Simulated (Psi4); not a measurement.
**ICl (iodine monochloride): CAM-B3LYP/def2-TZVP (core potential, sweep point 7)**

Aim: the vertical electron affinity of ICl (iodine monochloride) at CAM-B3LYP/def2-TZVP (core potential, sweep point 7), from 2 runs. 

The calculation is run with Psi4 1.11.

4 further runs of the same task are left out: 4 set aside as unsound or not needed.

**1. The structure to begin with**

ICl has 2 atoms, charge 0, and is taken as a singlet. SMILES: `ClI`. The shape is that of a GFN2-xTB optimisation.

Bond lengths: Cl1–I2 2.307 Å.

**2. The energy at CAM-B3LYP/def2-TZVP (core potential, sweep point 7)**

cli.dat

```
memory 1.6 GB

molecule geom {
  Cl     0.000000     0.000000     0.000000
  I      0.000000     0.000000     2.306520
  symmetry c1
}

set {
  basis def2-TZVP
  reference rks
  puream true
  scf_type pk
  dft_radial_points 150
  dft_spherical_points 974
}

E, wfn = energy('cam-b3lyp', return_wfn=True)
print_variables()
```

Launch:

```
$ psi4 cli.dat cli.out -n 1
```

cli.out:

```text
[...]
    !!!  WARNING: ECP capability is in beta. Please check occupations closely.  !!!
[...]
  Running in c1 symmetry.
[...]
  Nuclear repulsion =   97.506336183839736
[...]
  Multiplicity = 1
[...]
  Nalpha       = 21
  Nbeta        = 21
[...]
    Number of basis functions: 87
[...]
   @RKS iter   1:  -757.76669962061374   -2.44664e+00   8.03234e-03 ADIIS/DIIS
[...]
   @RKS iter   8:  -757.93384704193136   -4.49726e-08   8.08919e-07 DIIS
[...]
    Orbital Energies [Eh]
    ---------------------
    Doubly Occupied:
       1A   -101.619086     2A     -9.551191     3A     -7.315119
       4A     -7.304354     5A     -7.304354     6A     -6.961884
       7A     -4.993288     8A     -4.973863     9A     -4.973863
      10A     -2.039164    11A     -2.032937    12A     -2.032937
      13A     -2.016599    14A     -2.016599    15A     -0.939464
      16A     -0.774726    17A     -0.478750    18A     -0.433899
      19A     -0.433899    20A     -0.333402    21A     -0.333402
[...]
  @RKS Final Energy:  -757.93384704193136
   => Energetics <=
    Nuclear Repulsion Energy =             97.5063361838397356
    One-Electron Energy =               -1347.3589225728937890
    Two-Electron Energy =                 529.7947882818007201
    DFT Exchange-Correlation Energy =     -37.8760489346779963
    Empirical Dispersion Energy =           0.0000000000000000
    VV10 Nonlocal Energy =                  0.0000000000000000
    Total Energy =                       -757.9338470419313580
[...]
 Multipole Moments:
 ------------------------------------------------------------------------------------
     Multipole            Electronic (a.u.)      Nuclear  (a.u.)        Total (a.u.)
 ------------------------------------------------------------------------------------
 L = 1.  Multiply by 2.5417464519 to convert [e a0] to [Debye]
 Dipole X            :         -0.0000003            0.0000000           -0.0000003
 Dipole Y            :         -0.0000000            0.0000000           -0.0000000
 Dipole Z            :         35.0260911          -34.5509367            0.4751544
 Magnitude           :                                                    0.4751544
[...]
```

Wall time 13 s (1 thread of Intel Xeon Platinum 8375C at 2.90GHz (Ice Lake), shared host); peak memory 0.92 GiB.

**3. The doublet anion at the same level**

input.dat

```
memory 1600 mb

molecule {
  -1 2
  Cl     0.000000     0.000000     0.000000
  I      0.000000     0.000000     2.306520
  symmetry c1
}

set {
  basis                def2-TZVP
  reference            uks
  puream               true
  scf_type             pk
  dft_radial_points    150
  dft_spherical_points 974
  maxiter              150
}

E, wfn = energy('cam-b3lyp', return_wfn=True)
```

Launch:

```
$ psi4 input.dat output.dat -n 1
```

output.dat:

```text
[...]
    !!!  WARNING: ECP capability is in beta. Please check occupations closely.  !!!
[...]
  Running in c1 symmetry.
[...]
  Nuclear repulsion =   97.506336183839736
[...]
  Multiplicity = 2
[...]
  Nalpha       = 22
  Nbeta        = 21
[...]
    Number of basis functions: 87
[...]
   @UKS iter   1:  -757.67095422456043   -2.35089e+00   9.85468e-03 ADIIS/DIIS
[...]
   @UKS iter   9:  -757.97904853136106   -2.58676e-08   5.29033e-07 DIIS
[...]
   @S^2 Observed:                7.534472431E-01
[...]
    Orbital Energies [Eh]
    ---------------------
    Alpha Occupied:
       1A   -101.341060     2A     -9.277884     3A     -7.040581
       4A     -7.031994     5A     -7.031994     6A     -6.694054
       7A     -4.720636     8A     -4.708724     9A     -4.708724
      10A     -1.768132    11A     -1.763981    12A     -1.763981
      13A     -1.754091    14A     -1.754091    15A     -0.691890
      16A     -0.534409    17A     -0.255594    18A     -0.194469
      19A     -0.194469    20A     -0.097361    21A     -0.097361
      22A     -0.007449
    Alpha Virtual:
      23A      0.363482    24A      0.381574    25A      0.381574
[...]
  @UKS Final Energy:  -757.97904853136106
   => Energetics <=
    Nuclear Repulsion Energy =             97.5063361838397356
    One-Electron Energy =               -1358.3617116268019345
    Two-Electron Energy =                 540.9350185948990202
    DFT Exchange-Correlation Energy =     -38.0586916832978090
    Empirical Dispersion Energy =           0.0000000000000000
    VV10 Nonlocal Energy =                  0.0000000000000000
    Total Energy =                       -757.9790485313610588
[...]
 Multipole Moments:
 ------------------------------------------------------------------------------------
     Multipole            Electronic (a.u.)      Nuclear  (a.u.)        Total (a.u.)
 ------------------------------------------------------------------------------------
 L = 1.  Multiply by 2.5417464519 to convert [e a0] to [Debye]
 Dipole X            :         -0.0000002            0.0000000           -0.0000002
 Dipole Y            :         -0.0000000            0.0000000           -0.0000000
 Dipole Z            :         35.3396515          -34.5509367            0.7887147
 Magnitude           :                                                    0.7887147
[...]
```

Wall time 20 s (1 thread of Intel Xeon Platinum 8375C at 2.90GHz (Ice Lake), shared host); peak memory 0.92 GiB.

**4. Results**

At CAM-B3LYP/def2-TZVP (core potential, sweep point 7):

| quantity | value |
| --- | --- |
| singlet ICl: total energy | -757.93385 Eh |
| singlet ICl: dipole moment | 1.21 D |
| singlet ICl: HOMO energy | -9.07 eV |
| singlet ICl: LUMO energy | -2.28 eV |
| singlet ICl: HOMO–LUMO gap | 6.79 eV |
| doublet anion: total energy | -757.97905 Eh |
| doublet anion: HOMO energy (highest over α and β) | -0.20 eV |
| doublet anion: LUMO energy (lowest over α and β) | 4.65 eV |
| doublet anion: ⟨S²⟩ | 0.753 |
| vertical electron affinity (to the doublet anion) | 1.230 eV |

**Reading.** At fixed nuclei the extra electron is bound by 1.23 eV (28 kcal/mol). 
